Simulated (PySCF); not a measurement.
# FeH6O6 (-3): ligand-field states, spin distribution

Wanted: ligand-field states, spin distribution for FeH6O6 (-3).

Programs: PySCF 2.14.0, with routines of our own; each step states its level. All values are computed. Atoms count from 0.

## 1. The starting structure

13 atoms, charge -3, states of the metal's open shell are computed; geometry from: model start, shaken.

## 2. Geometry optimisation at PBE0-D3(BJ)/def2-SVP

What the job is given:

```
{"job": {"xc": "PBE0", "basis": "def2-SVP", "d3": "d3bj", "grid": 1, "maxiter": 45, "solvent": "water", "kind": "geom"}, "charge": -3, "metal": "Fe", "open_shell": "d5"}
Fe     0.000020     0.004480    -0.004110
O     -0.013360    -0.006820     1.960130
H      0.800900     0.020100     2.507620
O     -0.009310     0.007350    -1.969650
H     -0.798420    -0.013960    -2.515440
O      1.985430    -0.020160    -0.006860
H      2.486480     0.780660    -0.027630
O     -1.978530    -0.019010     0.004070
H     -2.512650    -0.802800    -0.037750
O     -0.008080     1.974270     0.001700
H     -0.022950     2.507830     0.785320
O     -0.012130    -1.959090    -0.012110
H     -0.000490    -2.501730    -0.808750
```

Launch:

```sh
$ OMP_NUM_THREADS=1 python lf_run.py task.json out
```

The driver reads the jobs from task.json and runs them one after another.

The program printed:

```text
step   0  E = -1717.77293947  max force = 0.044802
step   1  E = -1717.79436199  max force = 0.011034
step   2  E = -1717.81337561  max force = 0.014788
step   3  E = -1717.82976073  max force = 0.014030
step   4  E = -1717.82497164  max force = 0.012380
step   5  E = -1717.83464495  max force = 0.002622
step   6  E = -1717.83490840  max force = 0.001174
step   7  E = -1717.83495382  max force = 0.001147
step   8  E = -1717.83499157  max force = 0.000738
step   9  E = -1717.83501670  max force = 0.000590
step  10  E = -1717.83508891  max force = 0.000791
step  11  E = -1717.83519095  max force = 0.001933
step  12  E = -1717.83524998  max force = 0.001190
step  13  E = -1717.83527411  max force = 0.000579
step  14  E = -1717.83533690  max force = 0.000592
step  15  E = -1717.83540224  max force = 0.000721
step  16  E = -1717.83540503  max force = 0.000613
step  17  E = -1717.83541197  max force = 0.000372
optimisation converged
```

Run time: 4.3 min. Hardware: 1 thread of AMD EPYC 9R45, shared host; peak memory 1.4 GiB.

Along the way: (the energy doesn't fall at every step)

```csv
step,energy from step 0 (eV),largest force component (eV/Å)
0,0.0000,2.3038
1,-0.5829,0.5674
2,-1.1003,0.7604
3,-1.5462,0.7215
4,-1.4159,0.6366
5,-1.6791,0.1348
6,-1.6863,0.0604
7,-1.6875,0.0590
8,-1.6885,0.0379
9,-1.6892,0.0303
10,-1.6912,0.0407
11,-1.6939,0.0994
12,-1.6956,0.0612
13,-1.6962,0.0298
14,-1.6979,0.0304
15,-1.6997,0.0371
16,-1.6998,0.0315
17,-1.7000,0.0191
```

Distances of close pairs at the start and the end, largest changes first:

```csv
bond,before (Å),after (Å),change (Å)
Fe0–O11,1.964,2.068,+0.105
Fe0–O1,1.964,2.066,+0.102
Fe0–O3,1.966,2.067,+0.101
Fe0–O9,1.970,2.065,+0.095
Fe0–O7,1.979,2.068,+0.090
Fe0–O5,1.986,2.063,+0.077
O5–H6,0.945,0.971,+0.026
O9–H10,0.948,0.971,+0.022
```

Final coordinates:

```
Fe   -0.00461   -0.00074   -0.00962
O     0.14641    0.08243    2.04901
H     1.10231    0.09402    1.88252
O    -0.16770   -0.08183   -2.06810
H    -1.12199   -0.09689   -1.89076
O     2.05078    0.15071    0.07374
H     1.88492    1.10691    0.08444
O    -2.06493   -0.16319   -0.09107
H    -1.88611   -1.11729   -0.10466
O     0.07964    2.05635    0.14525
H     0.08776    1.88721    1.10094
O    -0.08968   -2.06105   -0.17029
H    -0.09988   -1.88553   -1.12486
```

```csv
at the end point,value
point group (found at 0.08 Å tolerance),S6
"rotational constants (GHz, main isotopes)","2.018, 1.612, 1.612"
⟨S²⟩,8.754
```

## 3. Ligand-field states: state-averaged CASSCF in water

What the job is given:

```
{"job": {"kind": "lf", "basis": {"metal": "x2c-TZVPall", "ligand": "x2c-SVPall"}, "nevpt": true, "solvent": "water"}, "charge": -3, "metal": "Fe", "open_shell": "d5"}
Fe     0.000000     0.000000     0.000000
O      2.059081     0.119808     0.119808
H      1.905176     1.078067     0.109927
O     -2.059081    -0.119808    -0.119808
H     -1.905176    -1.078067    -0.109927
O      0.119808     2.059081     0.119808
H      0.109927     1.905176     1.078067
O     -0.119808    -2.059081    -0.119808
H     -0.109927    -1.905176    -1.078067
O      0.119808     0.119808     2.059081
H      1.078067     0.109927     1.905176
O     -0.119808    -0.119808    -2.059081
H     -1.078067    -0.109927    -1.905176
```

Method: state-averaged CASSCF of the metal d shell, SC-NEVPT2 on the averaged canonical orbitals, state-interaction spin-orbit coupling.

The program printed:

```text
basis functions 162, electrons 83, active (5e, 5o)
stage 1: DIIS on the effective Fock matrix, level shift 0.30
cycle   1  E = -1714.9338955407  dE = -1.715e+03  max|g| = 4.023e+00
cycle   2  E = -1721.9174245609  dE = -6.984e+00  max|g| = 1.880e+00
cycle   3  E = -1723.7617262943  dE = -1.844e+00  max|g| = 9.525e-01
cycle   4  E = -1724.0209381394  dE = -2.592e-01  max|g| = 1.702e-01
cycle   5  E = -1724.0340188820  dE = -1.308e-02  max|g| = 1.245e-01
cycle   6  E = -1724.0289851855  dE =  5.034e-03  max|g| = 1.118e-01
cycle   7  E = -1724.0461562475  dE = -1.717e-02  max|g| = 9.963e-02
cycle   8  E = -1723.5041032977  dE =  5.421e-01  max|g| = 7.412e-01
cycle   9  E = -1721.7940254914  dE =  1.710e+00  max|g| = 1.410e+00
cycle  10  E = -1719.8691988358  dE =  1.925e+00  max|g| = 2.044e+00
cycle  11  E = -1718.4325771808  dE =  1.437e+00  max|g| = 2.265e+00
cycle  12  E = -1717.6421470042  dE =  7.904e-01  max|g| = 2.455e+00
cycle  13  E = -1717.1375923471  dE =  5.046e-01  max|g| = 2.604e+00
cycle  14  E = -1716.8918952735  dE =  2.457e-01  max|g| = 2.683e+00
cycle  15  E = -1716.8775074139  dE =  1.439e-02  max|g| = 2.568e+00
stage 2: quasi-Newton rotations from the point of smallest gradient
cycle  17  E = -1724.0628622174  dE = -1.671e-02  max|g| = 6.221e-02
cycle  18  E = -1724.0649371290  dE = -2.075e-03  max|g| = 4.421e-02
cycle  19  E = -1724.0663155509  dE = -1.378e-03  max|g| = 3.842e-03
cycle  20  E = -1724.0663420924  dE = -2.654e-05  max|g| = 7.651e-04
cycle  21  E = -1724.0663460080  dE = -3.916e-06  max|g| = 3.194e-04
cycle  22  E = -1724.0663462453  dE = -2.373e-07  max|g| = 1.145e-04
cycle  23  E = -1724.0663462875  dE = -4.220e-08  max|g| = 2.410e-05
cycle  24  E = -1724.0663462899  dE = -2.357e-09  max|g| = 4.189e-06
converged average energy = -1724.0663462899

 mult deg   label        CASSCF/cm-1   NEVPT2/cm-1
   6   1   6Ag                 0.0           0.0
   4   2   4Eg             24564.9       16454.9
   4   1   4Ag             24852.4       16828.3
   2   2   2Eg             32521.6       18630.3
   2   1   2Ag             33316.4       19778.3
   4   1   4Ag             30051.1       23478.3
   4   2   4Eg             30431.6       24046.8
   4   1   4Ag             32522.0       29794.3
   4   2   4Eg             32988.8       30190.0
   2   2   2Eg             39809.6       31649.4
   2   1   2Ag             39924.1       31757.8
   2   1   2Ag             40266.9       32132.2
   4   2   4Eg             38827.2       33162.0
   2   1   2Ag             41767.1       33755.5
   4   1   4Ag             39322.6       33849.7
   2   2   2Eg             42233.2       34329.4
   4   2   4Eg             40878.6       36106.7
   2   2   2Eg             44202.9       37193.5
   2   1   2Ag             50636.7       41186.3
   2   2   2Eg             49458.3       42568.5
   2   2   2Eg             51013.6       43085.4
   2   1   2Ag             46462.3       43233.2
   4   1   4Ag             45199.1       43561.6
   2   2   2Eg             49800.9       43735.3
   2   1   2Ag             54104.7       45028.1
   2   1   2Ag             49784.6       45040.8
   4   2   4Eg             46125.0       45213.1
   2   2   2Eg             54337.9       46041.4
   4   1   4Ag             53816.5       46518.7
   2   1   2Ag             57379.1       48702.8
   2   2   2Eg             57777.6       51037.5
   2   2   2Eg             57194.4       51459.4
   2   1   2Ag             57281.4       51534.5
   2   2   2Eg             60326.9       51655.8
   4   2   4Eg             57758.1       52492.7
   2   1   2Ag             60881.9       53097.8
   4   1   4Ag             58314.4       53655.5
   2   1   2Ag             58526.5       53890.5
   2   2   2Eg             60554.6       54895.6
   2   1   2Ag             60181.1       55162.7
   2   1   2Ag             68879.2       58316.9
   4   2   4Eg             61346.2       58821.2
   4   1   4Ag             61355.4       58825.6
   2   2   2Eg             64712.5       60938.2
   2   1   2Ag             65416.5       62071.7
   2   2   2Eg             65366.4       62399.1
   2   1   2Ag             65592.6       62429.7
   2   2   2Eg             67471.2       62484.5
   2   2   2Eg             65672.5       62906.8
   2   1   2Ag             67355.3       63181.5
   2   1   2Ag             68357.3       64082.6
   2   2   2Eg             80816.0       72411.6
   2   1   2Ag             81983.5       73547.1
   2   1   2Ag             73679.7       74046.2
   2   2   2Eg             86018.8       74186.9
   2   2   2Eg             82354.4       74464.9
   2   2   2Eg             74688.3       75770.6
   2   2   2Eg             88428.5       78829.2
   2   1   2Ag             88955.9       79775.2
   2   1   2Ag             90608.4       82561.8

spin-orbit levels / cm-1
      0.00  x2  6Ag 1.00
      0.30  x2  6Ag 1.00
      0.44  x2  6Ag 1.00
  16245.65  x2  4Eg 0.89 2Eg 0.08
  16388.72  x2  4Eg 0.95
  16453.13  x2  4Eg 0.93 4Ag 0.06
  16502.59  x2  4Eg 0.98
  16807.71  x2  4Ag 0.87 4Eg 0.12
  16818.68  x2  4Ag 0.96
  18506.62  x2  2Eg 0.87 4Eg 0.07
  18973.34  x2  2Eg 0.96
  19914.32  x2  2Ag 0.93 2Eg 0.04
  23475.59  x2  4Ag 0.97
  23498.34  x2  4Ag 0.99
  24013.25  x2  4Eg 0.98
  24052.40  x2  4Eg 0.98
  24086.10  x2  4Eg 0.99
  24117.44  x2  4Eg 1.00
  29731.90  x2  4Ag 0.94 2Eg 0.04
  29739.24  x2  4Ag 0.95
  30144.71  x2  4Eg 0.96
  30153.15  x2  4Eg 0.96
  30155.24  x2  4Eg 0.95
  30164.86  x2  4Eg 0.99
  31636.79  x2  2Eg 0.93 4Ag 0.04
  31719.47  x2  2Ag 0.54 2Eg 0.40
  31921.24  x2  2Eg 0.46 2Ag 0.36 2Ag 0.14
  32147.44  x2  2Ag 0.80 2Eg 0.09 2Ag 0.06
  32939.35  x2  4Eg 0.99
  33057.50  x2  4Eg 0.95 4Ag 0.04
```

It took 9.9 s on 1 thread of AMD EPYC 9R45, shared host; peak memory 0.62 GiB.

Key values:

```csv
quantity,value
spin-orbit constant ζ,435 cm⁻¹
```

Powder susceptibility:

```csv
T (K),χT (cm³ K/mol),μ(eff)
2,4.379,5.92
5,4.383,5.92
10,4.383,5.92
20,4.384,5.92
30,4.384,5.92
50,4.384,5.92
75,4.384,5.92
100,4.384,5.92
150,4.384,5.92
200,4.384,5.92
250,4.384,5.92
300,4.384,5.92
```

The fields below are evaluated on a grid from the run's orbitals.

The spin density lies nearest to Fe0 92 %.

## 4. Spin distribution: unrestricted DFT, spin states

The job, as its differences from that of step 3:

```diff
@@ -1,2 +1,2 @@
-{"job": {"kind": "lf", "basis": {"metal": "x2c-TZVPall", "ligand": "x2c-SVPall"}, "nevpt": true, "solvent": "water"}, "charge": -3, "metal": "Fe", "open_shell": "d5"}
+{"job": {"kind": "spin", "xc": "BP86"}, "charge": -3, "metal": "Fe", "open_shell": "d5"}
 Fe     0.000000     0.000000     0.000000
```

Method: unrestricted DFT energies of the spin multiplicities at one geometry, beside CASSCF and NEVPT2 of the metal shell.

The program printed:

```text
multiplicity 6
final grid: 112736 points
cycle   1  E = -1725.1565408004  dE =  2.946e+00  |g| = 3.394e+00  |ddm| = 1.791e+00
cycle   2  E = -1708.1719310378  dE =  1.698e+01  |g| = 6.781e+00  |ddm| = 1.607e+01
cycle   3  E = -1728.1815415395  dE = -2.001e+01  |g| = 3.921e-01  |ddm| = 1.597e+01
cycle   4  E = -1728.1986676045  dE = -1.713e-02  |g| = 2.662e-01  |ddm| = 5.647e-01
cycle   5  E = -1728.2226241478  dE = -2.396e-02  |g| = 1.054e-01  |ddm| = 3.926e-01
cycle   6  E = -1728.2230632206  dE = -4.391e-04  |g| = 1.006e-01  |ddm| = 1.661e-01
cycle   7  E = -1728.2264703045  dE = -3.407e-03  |g| = 3.814e-02  |ddm| = 9.492e-02
cycle   8  E = -1728.2270321715  dE = -5.619e-04  |g| = 6.150e-03  |ddm| = 2.838e-02
cycle   9  E = -1728.2270433163  dE = -1.114e-05  |g| = 2.273e-03  |ddm| = 5.520e-03
cycle  10  E = -1728.2270448520  dE = -1.536e-06  |g| = 6.227e-04  |ddm| = 1.377e-03
cycle  11  E = -1728.2270449873  dE = -1.353e-07  |g| = 1.401e-04  |ddm| = 5.277e-04
converged SCF energy = -1728.2270449873
multiplicity 2
final grid: 112736 points
cycle   1  E = -1726.1129411880  dE =  1.923e+00  |g| = 2.851e+00  |ddm| = 1.691e+00
cycle   2  E = -1710.6002738101  dE =  1.551e+01  |g| = 5.912e+00  |ddm| = 1.987e+01
cycle   3  E = -1727.2250345179  dE = -1.662e+01  |g| = 1.976e+00  |ddm| = 1.993e+01
cycle   4  E = -1726.9352304200  dE =  2.898e-01  |g| = 1.914e+00  |ddm| = 1.736e+00
cycle   5  E = -1727.6585539775  dE = -7.233e-01  |g| = 1.231e+00  |ddm| = 2.115e+00
cycle   6  E = -1728.1123206288  dE = -4.538e-01  |g| = 4.917e-01  |ddm| = 1.488e+00
cycle   7  E = -1728.1597402638  dE = -4.742e-02  |g| = 3.389e-01  |ddm| = 1.271e+00
cycle   8  E = -1728.2151951557  dE = -5.545e-02  |g| = 9.720e-02  |ddm| = 5.953e-01
cycle   9  E = -1728.2193705987  dE = -4.175e-03  |g| = 5.020e-02  |ddm| = 2.092e-01
cycle  10  E = -1728.2209161544  dE = -1.546e-03  |g| = 3.901e-02  |ddm| = 1.705e-01
cycle  11  E = -1728.2217610603  dE = -8.449e-04  |g| = 1.644e-02  |ddm| = 5.798e-02
cycle  12  E = -1728.2222610644  dE = -5.000e-04  |g| = 1.857e-02  |ddm| = 9.733e-02
cycle  13  E = -1728.2226110037  dE = -3.499e-04  |g| = 1.173e-02  |ddm| = 6.368e-02
cycle  14  E = -1728.2228210066  dE = -2.100e-04  |g| = 1.071e-02  |ddm| = 7.509e-02
cycle  15  E = -1728.2228756253  dE = -5.462e-05  |g| = 3.551e-03  |ddm| = 1.828e-02
cycle  16  E = -1728.2228981476  dE = -2.252e-05  |g| = 1.941e-03  |ddm| = 2.937e-02
cycle  17  E = -1728.2229004633  dE = -2.316e-06  |g| = 1.959e-03  |ddm| = 4.436e-03
cycle  18  E = -1728.2229035203  dE = -3.057e-06  |g| = 1.076e-03  |ddm| = 5.932e-03
cycle  19  E = -1728.2229077552  dE = -4.235e-06  |g| = 1.114e-03  |ddm| = 9.511e-03
cycle  20  E = -1728.2229103700  dE = -2.615e-06  |g| = 9.286e-04  |ddm| = 6.251e-03
cycle  21  E = -1728.2229148736  dE = -4.504e-06  |g| = 8.365e-04  |ddm| = 1.163e-02
cycle  22  E = -1728.2229199848  dE = -5.111e-06  |g| = 6.918e-04  |ddm| = 1.499e-02
cycle  23  E = -1728.2229231037  dE = -3.119e-06  |g| = 6.727e-04  |ddm| = 9.224e-03
cycle  24  E = -1728.2229295792  dE = -6.476e-06  |g| = 5.948e-04  |ddm| = 2.154e-02
cycle  25  E = -1728.2229350698  dE = -5.491e-06  |g| = 5.537e-04  |ddm| = 2.207e-02
cycle  26  E = -1728.2229380684  dE = -2.999e-06  |g| = 5.024e-04  |ddm| = 1.463e-02
cycle  27  E = -1728.2229362722  dE =  1.796e-06  |g| = 4.574e-04  |ddm| = 8.758e-03
cycle  28  E = -1728.2229379334  dE = -1.661e-06  |g| = 5.356e-04  |ddm| = 9.224e-03
cycle  29  E = -1728.2229370344  dE =  8.990e-07  |g| = 4.525e-04  |ddm| = 7.261e-03
converged SCF energy = -1728.2229370344
```

Run time: 25 s. Hardware: 1 thread of AMD EPYC 9R45, shared host; peak memory 0.88 GiB.

## 5. Spin distribution: unrestricted DFT, spin states

The job, as its differences from that of step 4:

```diff
@@ -1,2 +1,2 @@
-{"job": {"kind": "spin", "xc": "BP86"}, "charge": -3, "metal": "Fe", "open_shell": "d5"}
+{"job": {"kind": "spin", "xc": "TPSSh"}, "charge": -3, "metal": "Fe", "open_shell": "d5"}
 Fe     0.000000     0.000000     0.000000
```

With the program's defaults for keys left out, this is: unrestricted DFT energies of the spin multiplicities at one geometry, beside CASSCF and NEVPT2 of the metal shell.

The program printed:

```text
multiplicity 6
final grid: 112736 points
cycle   1  E = -1727.6877827372  dE =  2.198e-01  |g| = 1.027e+00  |ddm| = 1.002e+00
cycle   2  E = -1715.7727321590  dE =  1.192e+01  |g| = 4.072e+00  |ddm| = 1.719e+01
cycle   3  E = -1726.7159983641  dE = -1.094e+01  |g| = 2.205e+00  |ddm| = 1.727e+01
cycle   4  E = -1727.8040645480  dE = -1.088e+00  |g| = 7.940e-01  |ddm| = 6.520e-01
cycle   5  E = -1727.8894444704  dE = -8.538e-02  |g| = 5.621e-01  |ddm| = 3.333e-01
cycle   6  E = -1727.9817211271  dE = -9.228e-02  |g| = 1.242e-01  |ddm| = 3.468e-01
cycle   7  E = -1727.9843285717  dE = -2.607e-03  |g| = 1.003e-01  |ddm| = 1.707e-01
cycle   8  E = -1727.9880650703  dE = -3.736e-03  |g| = 8.796e-03  |ddm| = 8.244e-02
cycle   9  E = -1727.9881090385  dE = -4.397e-05  |g| = 4.542e-03  |ddm| = 1.796e-02
cycle  10  E = -1727.9881190080  dE = -9.970e-06  |g| = 6.135e-04  |ddm| = 4.830e-03
cycle  11  E = -1727.9881191584  dE = -1.504e-07  |g| = 1.287e-04  |ddm| = 6.184e-04
converged SCF energy = -1727.9881191584
multiplicity 2
final grid: 112736 points
cycle   1  E = -1727.5436711573  dE =  2.892e-01  |g| = 1.250e+00  |ddm| = 1.054e+00
cycle   2  E = -1715.0170444098  dE =  1.253e+01  |g| = 4.168e+00  |ddm| = 2.250e+01
cycle   3  E = -1725.6493554917  dE = -1.063e+01  |g| = 3.069e+00  |ddm| = 2.260e+01
cycle   4  E = -1727.8070301148  dE = -2.158e+00  |g| = 7.863e-01  |ddm| = 8.964e-01
cycle   5  E = -1727.8455661919  dE = -3.854e-02  |g| = 6.405e-01  |ddm| = 3.237e-01
cycle   6  E = -1727.9183758356  dE = -7.281e-02  |g| = 3.913e-01  |ddm| = 2.453e-01
cycle   7  E = -1727.9580772012  dE = -3.970e-02  |g| = 1.542e-01  |ddm| = 2.392e-01
cycle   8  E = -1727.9652986489  dE = -7.221e-03  |g| = 6.649e-02  |ddm| = 1.832e-01
cycle   9  E = -1727.9668280917  dE = -1.529e-03  |g| = 1.541e-02  |ddm| = 4.708e-02
cycle  10  E = -1727.9670559536  dE = -2.279e-04  |g| = 4.521e-03  |ddm| = 2.780e-02
cycle  11  E = -1727.9671701014  dE = -1.141e-04  |g| = 3.505e-03  |ddm| = 2.580e-02
cycle  12  E = -1727.9672242367  dE = -5.414e-05  |g| = 3.154e-03  |ddm| = 1.651e-02
cycle  13  E = -1727.9672875475  dE = -6.331e-05  |g| = 1.336e-03  |ddm| = 2.754e-02
cycle  14  E = -1727.9673113615  dE = -2.381e-05  |g| = 8.200e-04  |ddm| = 2.337e-02
cycle  15  E = -1727.9673127300  dE = -1.368e-06  |g| = 2.602e-04  |ddm| = 4.601e-03
cycle  16  E = -1727.9673129543  dE = -2.243e-07  |g| = 1.838e-04  |ddm| = 2.030e-03
converged SCF energy = -1727.9673129543
```

Wall time 37 s (1 thread of AMD EPYC 9R45, shared host); peak memory 0.87 GiB.

Warnings kept with the result: spin contamination in a lower multiplicity.

## 6. Spin distribution: unrestricted DFT, spin states

The job, as its differences from that of step 5:

```diff
@@ -1,2 +1,2 @@
-{"job": {"kind": "spin", "xc": "TPSSh"}, "charge": -3, "metal": "Fe", "open_shell": "d5"}
+{"job": {"kind": "spin", "xc": "B3LYP"}, "charge": -3, "metal": "Fe", "open_shell": "d5"}
 Fe     0.000000     0.000000     0.000000
```

Level: unrestricted DFT energies of the spin multiplicities at one geometry, beside CASSCF and NEVPT2 of the metal shell.

The program printed:

```text
multiplicity 6
final grid: 112736 points
cycle   1  E = -1727.9264395080  dE =  2.587e-02  |g| = 6.019e-01  |ddm| = 8.733e-01
cycle   2  E = -1727.5717311354  dE =  3.547e-01  |g| = 1.312e+00  |ddm| = 1.146e+00
cycle   3  E = -1728.0257682803  dE = -4.540e-01  |g| = 1.126e-01  |ddm| = 7.526e-01
cycle   4  E = -1728.0297015130  dE = -3.933e-03  |g| = 4.008e-02  |ddm| = 1.613e-01
cycle   5  E = -1728.0302377694  dE = -5.363e-04  |g| = 1.127e-02  |ddm| = 4.688e-02
cycle   6  E = -1728.0302932509  dE = -5.548e-05  |g| = 1.549e-03  |ddm| = 1.081e-02
cycle   7  E = -1728.0302949772  dE = -1.726e-06  |g| = 3.221e-04  |ddm| = 2.344e-03
cycle   8  E = -1728.0302950907  dE = -1.135e-07  |g| = 2.019e-04  |ddm| = 7.905e-04
converged SCF energy = -1728.0302950907
multiplicity 2
final grid: 112736 points
cycle   1  E = -1727.8215923573  dE =  5.179e-02  |g| = 7.908e-01  |ddm| = 9.179e-01
cycle   2  E = -1719.2654147603  dE =  8.556e+00  |g| = 3.765e+00  |ddm| = 2.500e+01
cycle   3  E = -1727.7063296017  dE = -8.441e+00  |g| = 1.031e+00  |ddm| = 2.502e+01
cycle   4  E = -1727.9434175005  dE = -2.371e-01  |g| = 4.260e-01  |ddm| = 2.762e-01
cycle   5  E = -1727.9845870783  dE = -4.117e-02  |g| = 1.718e-01  |ddm| = 2.820e-01
cycle   6  E = -1727.9945046527  dE = -9.918e-03  |g| = 3.661e-02  |ddm| = 1.292e-01
cycle   7  E = -1727.9952322013  dE = -7.275e-04  |g| = 6.694e-03  |ddm| = 5.125e-02
cycle   8  E = -1727.9954251755  dE = -1.930e-04  |g| = 5.503e-03  |ddm| = 2.179e-02
cycle   9  E = -1727.9957692865  dE = -3.441e-04  |g| = 4.492e-03  |ddm| = 4.557e-02
cycle  10  E = -1727.9961029809  dE = -3.337e-04  |g| = 3.818e-03  |ddm| = 5.299e-02
cycle  11  E = -1727.9964985685  dE = -3.956e-04  |g| = 4.245e-03  |ddm| = 8.625e-02
cycle  12  E = -1727.9966832567  dE = -1.847e-04  |g| = 2.498e-03  |ddm| = 8.911e-02
cycle  13  E = -1727.9966730580  dE =  1.020e-05  |g| = 4.793e-03  |ddm| = 1.113e-02
cycle  14  E = -1727.9966895742  dE = -1.652e-05  |g| = 5.982e-04  |ddm| = 1.917e-02
cycle  15  E = -1727.9966900050  dE = -4.308e-07  |g| = 5.990e-04  |ddm| = 3.733e-03
converged SCF energy = -1727.9966900050
```

Wall time 21 s (1 thread of AMD EPYC 9R45, shared host); peak memory 0.87 GiB.

(Part 1 of 2 ends here.)
